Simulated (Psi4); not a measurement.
# M06-L/def2-SVP run of B2NH2OF (SMILES OB1NB1F)

What is the vertical ionisation energy of B2NH2OF at M06-L/def2-SVP? 

The calculation is run with Psi4 1.11.

3 further runs of the same task are left out: 3 set aside as unsound or not needed.

### Step 1. The molecule

The species is B2NH2OF (7 atoms), meant as a singlet with charge 0. SMILES: `OB1NB1F`. The coordinates come from a PBE0-D4/def2-TZVP relaxation. This is one conformer, not always the lowest.

Bond lengths: O1–B2 1.347 Å, B2–N3 1.423 Å, B2–B4 1.598 Å, N3–B4 1.403 Å, B4–F5 1.317 Å, O1–H6 0.959 Å, N3–H7 1.012 Å. Angles: O1–B2–N3 134.0°, O1–B2–B4 171.0°, N3–B2–B4 55.0°, B2–N3–B4 68.8°, B2–B4–N3 56.2°, B2–B4–F5 168.4°, N3–B4–F5 135.4°, B2–O1–H6 112.9°, B2–N3–H7 144.6°, B4–N3–H7 146.6°.

### Step 2. A single-point energy at M06-L/def2-SVP

File run.py:

```python
import psi4

psi4.set_memory(2200000000)
psi4.set_num_threads(1)
psi4.set_output_file('run.log', False)

molecule = psi4.geometry("""
0 1
O     -1.276700     0.176400     1.308100
B     -0.379000     0.150200     0.304200
N      0.632200    -0.768200    -0.094800
B      0.587000     0.339700    -0.954100
F      1.250000     0.724100    -2.025300
H     -1.829400     0.960200     1.293400
H      1.077200    -1.650400     0.122900
units angstrom
symmetry c1
no_reorient
no_com
""")

psi4.set_options({
    'puream': True,
    'e_convergence': 1e-09,
    'd_convergence': 1e-08,
    'scf_type': 'pk',
    'dft_radial_points': 99,
    'dft_spherical_points': 590,
})

result, w = psi4.energy("m06-l/def2-SVP", molecule=molecule, return_wfn=True)
psi4.oeprop(w, "DIPOLE", "WIBERG_LOWDIN_INDICES", "LOWDIN_CHARGES")
print(f'm06-l/def2-SVP energy: {result:.10f} Eh')
```

Command:

```
$ python run.py
```

run.log:

```text
[...]
  Running in c1 symmetry.
[...]
  Nuclear repulsion =  135.227784647224979
[...]
  Multiplicity = 1
[...]
  Nalpha       = 18
  Nbeta        = 18
[...]
    Number of basis functions: 80
[...]
   @RKS iter   1:  -280.23795091786025   -1.69934e-01   1.14214e-02 ADIIS/DIIS
[...]
   @RKS iter  12:  -280.60126452812733   -6.87805e-12   8.17902e-09 DIIS
[...]
    Orbital Energies [Eh]
    ---------------------
    Doubly Occupied:
       1A    -24.502505     2A    -18.992605     3A    -14.187148
       4A     -6.693663     5A     -6.672816     6A     -1.167722
       7A     -0.995822     8A     -0.848964     9A     -0.560506
      10A     -0.523761    11A     -0.491401    12A     -0.411417
      13A     -0.409906    14A     -0.374139    15A     -0.347854
      16A     -0.330061    17A     -0.287251    18A     -0.220998
[...]
  @RKS Final Energy:  -280.60126452812733
   => Energetics <=
    Nuclear Repulsion Energy =            135.2277846472249792
    One-Electron Energy =                -652.9917918662566763
    Two-Electron Energy =                 272.0818316236765213
    DFT Exchange-Correlation Energy =     -34.9190889327721550
    Empirical Dispersion Energy =           0.0000000000000000
    VV10 Nonlocal Energy =                  0.0000000000000000
    Total Energy =                       -280.6012645281273308
[...]
 Multipole Moments:
 ------------------------------------------------------------------------------------
     Multipole            Electronic (a.u.)      Nuclear  (a.u.)        Total (a.u.)
 ------------------------------------------------------------------------------------
 L = 1.  Multiply by 2.5417464519 to convert [e a0] to [Debye]
 Dipole X            :        -11.0917014           10.8651693           -0.2265321
 Dipole Y            :         -8.2914724            8.1447196           -0.1467528
 Dipole Z            :         19.7658966          -19.3880231            0.3778735
 Magnitude           :                                                    0.4643722
[...]
```

The script printed:

```text
m06-l/def2-SVP energy: -280.6012645281 Eh
```

It took 24 s on 1 thread of AMD EPYC 9B14 (Zen 4), shared host; peak memory 1.2 GiB.

### Step 3. The doublet cation: energy and forces at UM06-L/def2-SVP

File b2fh2no.in:

```
memory 2200 mb

molecule geom {
  1 2
  O
  B 1 R2
  N 2 R3 1 A3
  B 3 R4 2 A4 1 D4
  F 4 R5 3 A5 2 D5
  H 1 R6 2 A6 3 D6
  H 3 R7 4 A7 5 D7

  R2 = 1.346984
  R3 = 1.42309
  A3 = 134.03307
  R4 = 1.402812
  A4 = 68.84864
  D4 = -179.96935
  R5 = 1.317119
  A5 = 135.43543
  D5 = 179.94514
  R6 = 0.959185
  A6 = 112.86082
  D6 = -179.97154
  R7 = 1.011778
  A7 = 146.57393
  D7 = -0.03953
  symmetry c1
}

set {
  basis def2-SVP
  reference uks
  puream true
  e_convergence 1e-09
  d_convergence 1e-08
  scf_type pk
  dft_radial_points 99
  dft_spherical_points 590
  maxiter 100
}

gradient("m06-l")
```

Command:

```
$ psi4 b2fh2no.in b2fh2no.out -n 1
```

b2fh2no.out (excerpt; [...] marks lines left out):

```text
[...]
  Running in c1 symmetry.
[...]
  Nuclear repulsion =  135.227790667686122
[...]
  Multiplicity = 2
[...]
  Nalpha       = 18
  Nbeta        = 17
[...]
    Number of basis functions: 80
[...]
   @UKS iter   1:  -280.00213438819151    6.58825e-02   9.79923e-03 DIIS/ADIIS
[...]
   @UKS iter  16:  -280.25004113702590   -9.66338e-13   4.05497e-09 DIIS
[...]
   @S^2 Observed:                7.530474392E-01
[...]
  @UKS Final Energy:  -280.25004113702590
   => Energetics <=
    Nuclear Repulsion Energy =            135.2277906676861221
    One-Electron Energy =                -643.2257982042212916
    Two-Electron Energy =                 262.2919661794080639
    DFT Exchange-Correlation Energy =     -34.5439997798987761
    Empirical Dispersion Energy =           0.0000000000000000
    VV10 Nonlocal Energy =                  0.0000000000000000
    Total Energy =                       -280.2500411370259030
[...]
 Multipole Moments:
 ------------------------------------------------------------------------------------
     Multipole            Electronic (a.u.)      Nuclear  (a.u.)        Total (a.u.)
 ------------------------------------------------------------------------------------
 L = 1.  Multiply by 2.5417464519 to convert [e a0] to [Debye]
 Dipole X            :         -0.0010209            0.0026784            0.0016575
 Dipole Y            :          1.9507799           -1.9662970           -0.0155171
 Dipole Z            :          3.0673763           -3.8750498           -0.8076735
 Magnitude           :                                                    0.8078243
[...]
  -Total Gradient:
     Atom            X                  Y                   Z
    ------   -----------------  -----------------  -----------------
       1        0.000003233912    -0.017936478868    -0.054022074388
       2       -0.000036776870     0.074658387533     0.092707525678
       3        0.000006121967    -0.086049646792     0.014839159303
       4        0.000105727556     0.030431954573    -0.113694810205
       5       -0.000065874611    -0.002795380558     0.043827523599
       6       -0.000006180600    -0.009558782229     0.018555848083
       7       -0.000007016142     0.011267381243    -0.002181985374
[...]
```

It took 57 s on 1 thread of AMD EPYC 9B14 (Zen 4), shared host; peak memory 1.2 GiB.

### Step 4. Outcome

Level: M06-L/def2-SVP.

```
                                          quantity          value
                     singlet B2NH2OF: total energy  -280.60126 Eh
                    singlet B2NH2OF: dipole moment         1.18 D
                      singlet B2NH2OF: HOMO energy       -6.01 eV
                      singlet B2NH2OF: LUMO energy        0.00 eV
                    singlet B2NH2OF: HOMO–LUMO gap        6.01 eV
                      doublet cation: total energy  -280.25004 Eh
doublet cation: HOMO energy (highest over α and β)      -14.85 eV
 doublet cation: LUMO energy (lowest over α and β)      -12.86 eV
                              doublet cation: ⟨S²⟩          0.753
          doublet cation: largest force on an atom     6.121 eV/Å
vertical ionisation energy (to the doublet cation)       9.557 eV
```

What this shows: The vertical ionisation energy comes to 9.56 eV (922 kJ/mol). The negative HOMO energy of the first species, 6.01 eV, lies 3.54 eV below that difference.
